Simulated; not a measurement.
# InGa2: candidate structures, part 2 of 3

Aim: relax 2 candidate structures of InGa2 by the same steps and rank them by energy.

DFT PBE, scalar-relativistic, plane waves, PAW.

**4. The relaxation (candidate A)**

The input, input.yaml:

```yaml
crystal:
  lattice:
    - [4.5698849186, 0.0, 0.0]
    - [0.0, 4.5698849186, 0.0]
    - [0.0, 0.0, 6.5240554093]
  atoms:
    - { symbol: In, position: [0.0, 0.5, 0.6716390915] }
    - { symbol: In, position: [0.5, 0.0, 0.3283609085] }
    - { symbol: Ga, position: [0.0, 0.0, 0.0] }
    - { symbol: Ga, position: [0.5, 0.5, 0.0] }
    - { symbol: Ga, position: [0.0, 0.5, 0.2360976217] }
    - { symbol: Ga, position: [0.5, 0.0, 0.7639023783] }
basis:
  ecutwfc: 420
kpoints:
  mp_grid: { grid: [8, 8, 6] }
hamiltonian:
  xc: pbe
scf:
  occupations: { method: gaussian, width: 0.1 }
output:
  forces: true
  stress: true
  eigenvalues: true
relax:
  adjacent_minimum: "off"
  f_tol: 0.01
  max_steps: 80
  cell: { stress_tol: 0.05 }
```

Started as:

```
$ dft run input.yaml --threads 1 --pin off --max-ram 2560MiB --backend cpu --events-out ev --progress --plain --runs-dir out
```

What it wrote:

```text
Warning: RAYON_NUM_THREADS=1 ignored (pool sized by the plan → 1); use --threads N
Engine: dft, aarch64-unknown-linux-gnu
Pseudopotentials: kind: paw
Pseudopotential: In, paw, valence charge 13, recommended cutoff 420 eV (normal), In.paw
Pseudopotential: Ga, paw, valence charge 13, recommended cutoff 420 eV (normal), Ga.paw
Functional definition: PBE
  parameter kappa = 0.804
  parameter beta = 0.06672455060314922
  exchange = pbe_x(kappa = kappa, mu = beta*pi^2/3)
  correlation = pbe_c(beta = beta)
Crystal: 6 atoms, lattice volume = 136.247 Å³
Basis set: ecut = 420 eV, 2693 PW (Γ), exchange–correlation on 64×64×90 points (8 copies of the dense FFT grid, shifted against one another)
Bands: 47, of which v1, the nominal top of the filled ones, is band 39 counted from 1 (38 counted from 0)
Symmetry: 16 space group operations
Space group: P4/nmm (ITA 129), of the structure as read, at distance tolerance 5.1e-5 Å
k-points: 60 of 384
Non-local potential: In, projectors of the file, l = 0: 2, l = 1: 2, l = 2: 2, l = 3: 2
Non-local potential: Ga, projectors of the file, l = 0: 2, l = 1: 2, l = 2: 3, l = 3: 1
PAW form: soft (Blöchl's): semilocal exchange-correlation on the pseudo side does not see the compensation charge
PAW one-centre angular grid: In, 590 points (default); XC on 64 Gauss nodes
PAW one-centre angular grid: Ga, 590 points (default); XC on 64 Gauss nodes
Initial density: superposition of atomic densities (neutral atoms: chi_scale 0, normalization atom), corrected by the library's trained network
Initial wavefunctions: pseudopotential atomic-orbital guess
Functional: x = pbe(κ = 0.804, μ = 0.2195149727645171), c = pbe(β = 0.06672455060314922)
SCF iter   1: F=—  HF=-26327.465056 eV  |F-HF|=—  |Δ(HF+E_count)|=         —  Δρ=1.99e-3  dr2=1.26e-2  ethr=1.77e-3  ⟨swp⟩=6.1  Hψ=10161  notcnv=0  defer=3
preconditioner: auto → Kerker (q_TF=auto, 2.486 Å⁻¹)  [metal: Δε(μ)=0.047 eV  Ē_g=15.098 eV  σ=0.100 eV  W_gap=0.26  n_scr=36 (ndim 8)  ℏωp=28.1 eV  f_vac=0.005  D(μ)=2.64/eV (n_scr^D=14)]
SCF iter   2: F=—  HF=-26327.459733 eV  |F-HF|=—  |Δ(HF+E_count)|=   5.32e-3  Δρ=1.06e-3  dr2=5.24e-3  ethr=1.62e-5  ⟨swp⟩=1.0  Hψ=3300  notcnv=0  defer=3
SCF iter   3: F=—  HF=-26327.459268 eV  |F-HF|=—  |Δ(HF+E_count)|=   4.65e-4  Δρ=6.39e-4  dr2=6.25e-4  ethr=6.72e-6  ⟨swp⟩=2.3  Hψ=4941  notcnv=0  defer=3
SCF iter   4: F=—  HF=-26327.458930 eV  |F-HF|=—  |Δ(HF+E_count)|=   3.38e-4  Δρ=2.03e-4  dr2=1.35e-4  ethr=8.01e-7  ⟨swp⟩=2.0  Hψ=4927  notcnv=0  defer=3
SCF iter   5: F=—  HF=-26327.458900 eV  |F-HF|=—  |Δ(HF+E_count)|=   3.06e-5  Δρ=9.57e-5  dr2=2.25e-5  ethr=1.74e-7  ⟨swp⟩=2.9  Hψ=4202  notcnv=0  defer=3
SCF iter   6: F=—  HF=-26327.458874 eV  |F-HF|=—  |Δ(HF+E_count)|=   2.58e-5  Δρ=4.25e-5  dr2=3.26e-6  ethr=2.89e-8  ⟨swp⟩=2.0  Hψ=5027  notcnv=0  defer=3
SCF iter   7: F=—  HF=-26327.458874 eV  |F-HF|=—  |Δ(HF+E_count)|=   5.09e-7  Δρ=2.50e-5  dr2=7.55e-7  ethr=4.17e-9  ⟨swp⟩=2.0  Hψ=5046  notcnv=0  defer=3
SCF iter   8: F=—  HF=-26327.458874 eV  |F-HF|=—  |Δ(HF+E_count)|=   4.02e-7  Δρ=7.92e-6  dr2=1.44e-7  ethr=9.68e-10  ⟨swp⟩=2.0  Hψ=5039  notcnv=0  defer=3
SCF iter   9: F=-26327.458874 eV  HF=-26327.458874 eV  |F-HF|=3.77e-9  |Δ(HF+E_count)|=   8.44e-8  Δρ=3.57e-6  dr2=2.15e-8  ethr=1.28e-10  ⟨swp⟩=8.4  Hψ=11803  notcnv=0
SCF 1 converged in 9 iterations: F = -26327.458874 eV  dr2 = 2.15e-8
relax step   1: F+E_penalty+E_count = -26327.45887400 eV  Δ(F+E_penalty+E_count) = +0.000e0 eV  max|allowed force component| = 1.584e-1 eV/Å  Δτ_max = 0.0000 Å  P = +0.643 GPa  Ω = 136.247 Å³  (9 SCF iters, dr2 threshold 1.00e-7 eV, accepted)
Crystal: 6 atoms, lattice volume = 138.094 Å³
Basis set: ecut = 420 eV, 2725 PW (Γ), exchange–correlation on 64×64×90 points (8 copies of the dense FFT grid, shifted against one another)
Initial density: handed on by an earlier stage of this run
Initial wavefunctions: those handed on with the density
iter 1 solved again at ethr=4.01e-6 eV; its pass at ethr=3.10e-3 eV (dr2=3.13e-3 eV) is discarded
SCF iter   1: F=—  HF=-26327.467684 eV  |F-HF|=—  |Δ(HF+E_count)|=         —  Δρ=1.07e-3  dr2=3.15e-3  ethr=4.01e-6  ⟨swp⟩=1.4  Hψ=13029  notcnv=0
preconditioner: auto → Kerker (q_TF=auto, 2.481 Å⁻¹)  [metal: Δε(μ)=0.053 eV  Ē_g=15.074 eV  σ=0.100 eV  W_gap=0.28  n_scr=36 (ndim 8)  ℏωp=27.9 eV  f_vac=0.006  D(μ)=2.81/eV (n_scr^D=14)]
SCF iter   2: F=—  HF=-26327.467376 eV  |F-HF|=—  |Δ(HF+E_count)|=   3.08e-4  Δρ=6.13e-4  dr2=1.52e-3  ethr=4.01e-6  ⟨swp⟩=1.0  Hψ=2820  notcnv=0
SCF iter   3: F=—  HF=-26327.467152 eV  |F-HF|=—  |Δ(HF+E_count)|=   2.24e-4  Δρ=1.50e-4  dr2=8.20e-5  ethr=1.95e-6  ⟨swp⟩=1.9  Hψ=3110  notcnv=0
SCF iter   4: F=—  HF=-26327.467090 eV  |F-HF|=—  |Δ(HF+E_count)|=   6.18e-5  Δρ=1.23e-4  dr2=2.61e-5  ethr=1.05e-7  ⟨swp⟩=2.0  Hψ=5134  notcnv=0
SCF iter   5: F=—  HF=-26327.467083 eV  |F-HF|=—  |Δ(HF+E_count)|=   6.68e-6  Δρ=3.42e-5  dr2=2.88e-6  ethr=3.35e-8  ⟨swp⟩=2.0  Hψ=5115  notcnv=0
SCF iter   6: F=-26327.467084 eV  HF=-26327.467084 eV  |F-HF|=4.22e-8  |Δ(HF+E_count)|=   6.44e-7  Δρ=1.33e-5  dr2=4.55e-7  ethr=7.69e-10  ⟨swp⟩=6.3  Hψ=12279  notcnv=0
SCF 2 converged in 6 iterations: F = -26327.467084 eV  dr2 = 4.55e-7
relax step   2: F+E_penalty+E_count = -26327.46708411 eV  Δ(F+E_penalty+E_count) = -8.210e-3 eV  max|allowed force component| = 1.286e-2 eV/Å  Δτ_max = 0.0246 Å  P = -0.043 GPa  Ω = 138.094 Å³  energy of the carried Pulay correction = -4.899e-4 eV  (6 SCF iters, dr2 threshold 6.00e-7 eV, accepted)
Crystal: 6 atoms, lattice volume = 137.993 Å³
iter 1 solved again at ethr=2.24e-8 eV; its pass at ethr=3.10e-3 eV (dr2=1.75e-5 eV) is discarded
SCF iter   1: F=—  HF=-26327.467308 eV  |F-HF|=—  |Δ(HF+E_count)|=         —  Δρ=1.67e-4  dr2=1.79e-5  ethr=2.24e-8  ⟨swp⟩=3.0  Hψ=12940  notcnv=0
preconditioner: auto → Kerker (q_TF=auto, 2.481 Å⁻¹)  [metal: Δε(μ)=0.048 eV  Ē_g=15.070 eV  σ=0.100 eV  W_gap=0.25  n_scr=36 (ndim 8)  ℏωp=27.9 eV  f_vac=0.006  D(μ)=2.75/eV (n_scr^D=14)]
SCF iter   2: F=—  HF=-26327.467281 eV  |F-HF|=—  |Δ(HF+E_count)|=   2.65e-5  Δρ=9.66e-5  dr2=7.56e-6  ethr=2.24e-8  ⟨swp⟩=1.0  Hψ=2820  notcnv=0
SCF iter   3: F=—  HF=-26327.467274 eV  |F-HF|=—  |Δ(HF+E_count)|=   7.50e-6  Δρ=1.33e-5  dr2=2.26e-7  ethr=9.69e-9  ⟨swp⟩=2.1  Hψ=3430  notcnv=0
SCF iter   4: F=—  HF=-26327.467274 eV  |F-HF|=—  |Δ(HF+E_count)|=   5.27e-8  Δρ=6.99e-6  dr2=4.14e-8  ethr=2.90e-10  ⟨swp⟩=2.0  Hψ=5171  notcnv=0
SCF iter   5: F=—  HF=-26327.467274 eV  |F-HF|=—  |Δ(HF+E_count)|=   9.12e-9  Δρ=2.80e-6  dr2=1.37e-8  ethr=1.33e-11  ⟨swp⟩=4.6  Hψ=10612  notcnv=0
SCF iter   6: F=-26327.467274 eV  HF=-26327.467274 eV  |F-HF|=2.11e-10  |Δ(HF+E_count)|=   3.13e-9  Δρ=7.54e-7  dr2=1.63e-9  ethr=1.33e-11  ⟨swp⟩=4.0  Hψ=8453  notcnv=0
SCF 3 converged in 6 iterations: F = -26327.467274 eV  dr2 = 1.63e-9
relax step   3: F+E_penalty+E_count = -26327.46727382 eV  Δ(F+E_penalty+E_count) = -1.897e-4 eV  max|allowed force component| = 7.915e-3 eV/Å  Δτ_max = 0.0044 Å  P = -0.014 GPa  Ω = 137.993 Å³  energy of the carried Pulay correction = -4.632e-4 eV  (6 SCF iters, dr2 threshold 1.03e-8 eV, accepted)
[... 13 lines left out ...]
relax step   4: F+E_penalty+E_count = -26327.46752351 eV  Δ(F+E_penalty+E_count) = -2.497e-4 eV  max|allowed force component| = 1.762e-3 eV/Å  Δτ_max = 0.0109 Å  P = +0.016 GPa  Ω = 137.936 Å³  energy of the carried Pulay correction = -4.481e-4 eV  (9 SCF iters, accepted)
[... 12 lines left out ...]
relax step   5: F+E_penalty+E_count = -26327.46786346 eV  Δ(F+E_penalty+E_count) = -3.399e-4 eV  max|allowed force component| = 1.177e-2 eV/Å  Δτ_max = 0.0203 Å  P = +0.054 GPa  Ω = 137.961 Å³  energy of the carried Pulay correction = -4.548e-4 eV  (8 SCF iters, dr2 threshold 1.03e-8 eV, accepted)
[... 11 lines left out ...]
relax step   6: F+E_penalty+E_count = -26327.46861534 eV  Δ(F+E_penalty+E_count) = -7.519e-4 eV  max|allowed force component| = 9.802e-3 eV/Å  Δτ_max = 0.0167 Å  P = +0.017 GPa  Ω = 138.495 Å³  energy of the carried Pulay correction = -5.954e-4 eV  (7 SCF iters, dr2 threshold 3.40e-8 eV, accepted)
[... 11 lines left out ...]
relax step   7: F+E_penalty+E_count = -26327.46873469 eV  Δ(F+E_penalty+E_count) = -1.194e-4 eV  max|allowed force component| = 2.727e-3 eV/Å  Δτ_max = 0.0077 Å  P = -0.001 GPa  Ω = 138.504 Å³  energy of the carried Pulay correction = -5.977e-4 eV  (6 SCF iters, dr2 threshold 1.20e-8 eV, accepted)
Initial wavefunctions: pseudopotential atomic-orbital guess (no wavefunctions were taken with the density)
iter 1 solved again at ethr=2.28e-7 eV; its pass at ethr=3.10e-3 eV (dr2=1.77e-4 eV) is discarded
SCF iter   1: F=—  HF=-26327.467704 eV  |F-HF|=—  |Δ(HF+E_count)|=         —  Δρ=3.67e-4  dr2=4.19e-6  ethr=2.28e-7  ⟨swp⟩=2.1  Hψ=15891  notcnv=0
preconditioner: auto → Kerker (q_TF=auto, 2.479 Å⁻¹)  [metal: Δε(μ)=0.014 eV  Ē_g=15.069 eV  σ=0.100 eV  W_gap=0.08  n_scr=36 (ndim 8)  ℏωp=27.9 eV  f_vac=0.008  D(μ)=2.15/eV (n_scr^D=14)]
SCF iter   2: F=—  HF=-26327.468890 eV  |F-HF|=—  |Δ(HF+E_count)|=   1.19e-3  Δρ=1.87e-4  dr2=1.18e-6  ethr=5.37e-9  ⟨swp⟩=2.8  Hψ=4922  notcnv=0
SCF iter   3: F=—  HF=-26327.469283 eV  |F-HF|=—  |Δ(HF+E_count)|=   3.93e-4  Δρ=1.50e-5  dr2=3.06e-8  ethr=1.51e-9  ⟨swp⟩=2.0  Hψ=5109  notcnv=0
SCF iter   4: F=—  HF=-26327.469285 eV  |F-HF|=—  |Δ(HF+E_count)|=   2.20e-6  Δρ=1.89e-6  dr2=5.71e-9  ethr=3.92e-11  ⟨swp⟩=2.0  Hψ=5171  notcnv=0
SCF iter   5: F=—  HF=-26327.469285 eV  |F-HF|=—  |Δ(HF+E_count)|=   2.32e-9  Δρ=7.01e-7  dr2=1.92e-9  ethr=7.32e-12  ⟨swp⟩=2.1  Hψ=4066  notcnv=0
SCF iter   6: F=—  HF=-26327.469285 eV  |F-HF|=—  |Δ(HF+E_count)|=  1.46e-10  Δρ=3.84e-7  dr2=4.50e-10  ethr=2.46e-12  ⟨swp⟩=2.9  Hψ=5212  notcnv=0
SCF iter   7: F=—  HF=-26327.469285 eV  |F-HF|=—  |Δ(HF+E_count)|=  6.33e-10  Δρ=1.43e-7  dr2=7.00e-11  ethr=1.00e-12  ⟨swp⟩=2.0  Hψ=3029  notcnv=0
SCF iter   8: F=-26327.469285 eV  HF=-26327.469285 eV  |F-HF|=7.28e-12  |Δ(HF+E_count)|=  7.28e-12  Δρ=5.02e-8  dr2=7.39e-12  ethr=1.00e-12  ⟨swp⟩=4.0  Hψ=8484  notcnv=0
SCF 8 converged in 8 iterations: F = -26327.469285 eV  dr2 = 7.39e-12
relax step   8: F+E_penalty+E_count = -26327.46928490 eV  Δ(F+E_penalty+E_count) = -5.502e-4 eV  max|allowed force component| = 2.725e-3 eV/Å  Δτ_max = 0.0000 Å  P = -0.004 GPa  Ω = 138.504 Å³  stress off target by 1.85e-2 GPa  SCF on the basis re-selected at this cell (its energy is not comparable with the rows above)  (8 SCF iters)
basis re-selected at this cell: Δ(F+E_penalty+E_count) = -5.502e-4 eV, ΔP = -0.003 GPa vs the last step (what re-selecting the basis moved, of the pressure what is left beyond the Pulay correction that the steps carried, after the strain that the cell walked since its last selection, with what the two solves' SCF thresholds leave and, on support functions, any second-order correction that the steps lacked; it is no measure of the basis error at this ecutwfc). This SCF's stress stands 1.85e-2 GPa from its target on what of the cell is left free (relax.cell.stress_tol is 5.00e-2 GPa) and its largest allowed force component is 2.72e-3 eV/Å (relax.f_tol is 1.00e-2 eV/Å): within both
SCF converged after 8 iterations
Free energy (F): -26327.469285 eV
Harris-Foulkes:  -26327.469285 eV  (|F-HF|=7.28e-12)
Internal energy: -26327.458555 eV  (E = F + TS)
E sigma→0 (E₀):  -26327.463920 eV
Entropy (-TS):   -0.010730 eV (-1.788 meV/atom)
Fermi energy:    8.861321 eV
--- Per-component energies (eV) ---
  E_band       = -267.224790
  E_kinetic    = 940.068022
  E_local      = -10248.340738  (includes V_loc(G=0)·N_el)
  E_nonlocal   = 2420.546545
  E_hartree    = 4635.921653
  E_xc         = -708.532330
  E_vxc        = -431.160599  (∫ρ·V_xc dr)
  E_paw        = -16246.234277  (= ΣΔE_a)
  E_vpaw       = -2220.181047  (= ΣTr[D̂ρ^β])
  E_aug_tail   = -0.000378  (compensation charges beyond the density's cutoff)
  E_ewald      = -7120.887054
  E_smearing   = -0.010730  (= −TS)
  E_closure    = -0.000000  (closes the sum)
  Σ components = -26327.469285   (vs F -26327.469285, Δ=0.00e0)
--- Forces (eV/Å), atoms counted from 1 ---
  atom   1  In     0.00000000    -0.00000000    -0.00248457
  atom   2  In    -0.00000000     0.00000000     0.00248457
  atom   3  Ga     0.00000000     0.00000000     0.00000000
  atom   4  Ga     0.00000000     0.00000000    -0.00000000
  atom   5  Ga    -0.00000000     0.00000000     0.00272467
  atom   6  Ga     0.00000000    -0.00000000    -0.00272467
  max |Σ_I F_I| component: 6.94e-18 eV/Å
--- Stress (GPa, compression-positive) ---
        0.003777      -0.000000      -0.000000
       -0.000000       0.003777       0.000000
       -0.000000       0.000000      -0.018468
  P = ⅓ Tr σ = -0.0036 GPa (-0.036 kbar)
--- Band table (eV; the first three rows and the last of 60) ---
  k-point 0: bands = ["-6.1414", "-6.1375", "-6.1289", "-6.0955", "-6.0955", "-6.0511", "-6.0505", "-6.0432", "-6.0432", "-5.9973", "-5.9451", "-5.9176", "-5.9176", "-5.9052", "-5.9011", "-5.9011", "-5.8892", "-5.8636", "-5.8625", "-5.8538", "-5.6445", "-5.6388", "-5.6282", "-5.6170", "-5.5996", "-5.5996", "-5.5948", "-5.5566", "-5.5566", "-5.5408", "-1.4418", "2.2916", "3.2954", "5.3106", "5.5851", "6.1124", "6.1124", "8.2351", "9.3305", "9.8485", "9.8485", "10.9411", "11.4398", "11.4398", "12.2074", "12.2074", "13.4471"]
  k-point 1: bands = ["-6.1355", "-6.1283", "-6.1169", "-6.1068", "-6.1068", "-6.0533", "-6.0463", "-6.0428", "-6.0428", "-6.0012", "-5.9571", "-5.9066", "-5.9066", "-5.9034", "-5.8981", "-5.8873", "-5.8873", "-5.8660", "-5.8628", "-5.8538", "-5.6443", "-5.6380", "-5.6276", "-5.6174", "-5.6042", "-5.6042", "-5.5942", "-5.5668", "-5.5668", "-5.5443", "-1.3725", "1.6006", "4.1852", "5.4289", "5.5909", "6.1971", "6.1971", "7.5685", "9.3299", "9.3299", "10.1867", "10.8005", "11.6178", "11.8587", "11.8587", "12.5579", "12.5579"]
  k-point 2: bands = ["-6.1313", "-6.1234", "-6.1234", "-6.0944", "-6.0881", "-6.0541", "-6.0466", "-6.0466", "-6.0413", "-6.0091", "-5.9898", "-5.9202", "-5.9000", "-5.8796", "-5.8796", "-5.8711", "-5.8636", "-5.8634", "-5.8634", "-5.8538", "-5.6439", "-5.6365", "-5.6263", "-5.6181", "-5.6127", "-5.6127", "-5.5932", "-5.5908", "-5.5908", "-5.5513", "-1.1995", "0.8453", "5.3183", "5.6025", "5.9719", "6.4062", "6.4062", "6.8215", "8.6159", "8.6159", "9.5365", "10.5690", "11.6827", "12.1748", "12.1748", "13.6374", "13.6374"]
  k-point 59: bands = ["-6.0942", "-6.0942", "-6.0813", "-6.0813", "-6.0795", "-6.0795", "-6.0634", "-6.0634", "-5.9930", "-5.9930", "-5.9329", "-5.9329", "-5.9061", "-5.9061", "-5.8941", "-5.8941", "-5.8922", "-5.8922", "-5.8236", "-5.8236", "-5.6689", "-5.6689", "-5.6266", "-5.6266", "-5.6122", "-5.6122", "-5.6051", "-5.6051", "-5.5888", "-5.5888", "2.4462", "2.4462", "2.5554", "2.5554", "3.5497", "3.5497", "5.4711", "5.4711", "10.4685", "10.4685", "11.0407", "11.0407", "11.8112", "11.8112", "12.4831", "12.4831", "15.4520"]
--- Relaxed structure (7 steps of the walk, 7 accepted, 1 SCFs on fresh bases) ---
  F+E_penalty+E_count = -26327.46928490 eV   max|allowed force component| = 2.725e-3 eV/Å   (the final SCF, on the basis selected at the relaxed cell)
  cell:  # Å, volume = 138.5038 Å³
    - [4.635289773943225, -4.7998690031109875e-33, 4.3722673266508815e-33]
    - [-4.62882690055024e-33, 4.635289773943225, -3.648007343678451e-34]
    - [5.9367036723638664e-33, -5.20796529182242e-34, 6.446261554338528]
  atoms:
    - { symbol: In, position: [1.492586029112059e-34, 0.5000000000000001, 0.6767940194038042] }
    - { symbol: In, position: [0.5000000000000001, -7.901990334654524e-35, 0.32320598059619554] }
    - { symbol: Ga, position: [-5.092383592097483e-35, -7.901990334654525e-35, -1.1079020685405594e-19] }
    - { symbol: Ga, position: [0.5000000000000001, 0.5000000000000001, -1.107902068540558e-19] }
    - { symbol: Ga, position: [-6.5147395893633285e-34, 0.5000000000000001, 0.2414893979448965] }
    - { symbol: Ga, position: [0.5000000000000001, 2.3705971003963585e-34, 0.7585106020551035] }
```

Wall time 3.8 min (1 thread of Arm Neoverse V1, shared host); peak memory 0.57 GiB.

Step by step:

| step | energy from step 1 (eV/cell) | largest force component (eV/Å) | pressure (GPa) | volume (Å³) |
| --- | --- | --- | --- | --- |
| 1 | 0.0000 | 0.1584 | 0.64 | 136.25 |
| 2 | -0.0082 | 0.0129 | -0.04 | 138.09 |
| 3 | -0.0084 | 0.0079 | -0.01 | 137.99 |
| 4 | -0.0086 | 0.0018 | 0.02 | 137.94 |
| 5 | -0.0090 | 0.0118 | 0.05 | 137.96 |
| 6 | -0.0097 | 0.0098 | 0.02 | 138.50 |
| 7 | -0.0099 | 0.0027 | 0.00 | 138.50 |
| 8 | -0.0104 | 0.0027 | 0.00 | 138.50 |

Step 1 is the start. Step 8 repeats the geometry before it on a plane-wave basis chosen anew for that cell, so its energy need not be comparable with the rows above.

|  | before | after | change |
| --- | --- | --- | --- |
| a (Å) | 4.570 | 4.635 | +1.4 % |
| b (Å) | 4.570 | 4.635 | +1.4 % |
| c (Å) | 6.524 | 6.446 | -1.2 % |
| volume (Å³/atom) | 22.71 | 23.08 | +1.7 % |
| shortest distance (Å) | 2.756 | 2.792 | +1.3 % |
| space group (0.01 Å) | P4/nmm | P4/nmm | same |

The run keeps the 16 symmetry operations of the start, so it could not have lowered the symmetry.

**5. Candidate B: cubic Laves (C15) type (Fd-3m, No. 227)**

It takes space group Fd-3m (No. 227, cubic). The conventional cell has a = 7.825 Å, b = 7.825 Å, c = 7.825 Å, α = 90.00°, β = 90.00°, γ = 90.00°. In (site symmetry -43m) is surrounded by 12 Ga at 3.24 Å and 4 In at 3.39 Å. Ga (site symmetry -3m) has 6 Ga at 2.77 Å as nearest neighbours.

```xyz
6
Lattice="0.0000 3.9124 3.9124 3.9124 0.0000 3.9124 3.9124 3.9124 0.0000" Properties=species:S:1:pos:R:3 pbc="T T T"
In    0.0000    0.0000    0.0000
In    1.9562    1.9562    1.9562
Ga    4.8905    4.8905    4.8905
Ga    4.8905    2.9343    2.9343
Ga    2.9343    2.9343    4.8905
Ga    2.9343    4.8905    2.9343
```

**6. Probe: one point at the start (candidate B)**

The input, input.yaml:

```yaml
crystal:
  lattice:
    - [0.0, 3.9124044552, 3.9124044552]
    - [3.9124044552, 0.0, 3.9124044552]
    - [3.9124044552, 3.9124044552, 0.0]
  atoms:
    - { symbol: In, position: [0.0, 0.0, 0.0] }
    - { symbol: In, position: [0.25, 0.25, 0.25] }
    - { symbol: Ga, position: [0.625, 0.625, 0.625] }
    - { symbol: Ga, position: [0.125, 0.625, 0.625] }
    - { symbol: Ga, position: [0.625, 0.625, 0.125] }
    - { symbol: Ga, position: [0.625, 0.125, 0.625] }
basis:
  ecutwfc: 420
kpoints:
  mp_grid: { grid: [4, 4, 4] }
hamiltonian:
  xc: pbe
scf:
  occupations: { method: gaussian, width: 0.1 }
  lower_state_search: "off"
output:
  forces: true
  stress: true
  eigenvalues: true
```

Started as:

```
$ dft run input.yaml --threads 1 --pin off --max-ram 2560MiB --backend cpu --events-out ev --progress --plain --runs-dir out
```

What it wrote, shortened:

```text
Warning: RAYON_NUM_THREADS=1 ignored (pool sized by the plan → 1); use --threads N
[...]
[... 4 set-up lines as earlier in the session ...]
[...]
Crystal: 6 atoms, lattice volume = 119.774 Å³
[...]
  atom   3  Ga     0.00000000    -0.00000000    -0.00000000
  atom   4  Ga     0.00000000    -0.00000000     0.00000000
  atom   5  Ga     0.00000000    -0.00000000    -0.00000000
  atom   6  Ga     0.00000000     0.00000000     0.00000000
[...]
--- Stress (GPa, compression-positive) ---
        5.424570      -0.000000       0.000000
        0.000000       5.424570       0.000000
       -0.000000       0.000000       5.424570
  P = ⅓ Tr σ = 5.4246 GPa (54.246 kbar)
--- Band table (eV; the first three rows and the last of 8) ---
[...]
```

Run time: 3.4 s. Hardware: 1 thread of Arm Neoverse V1, shared host; peak memory 0.38 GiB.

The probe gives pressure 5.4 GPa, largest force 0.00 eV/Å, gap on this mesh none (metal). Stress or forces are large, so a loose relaxation on a coarse mesh comes first.

[end of part 2 of 3]
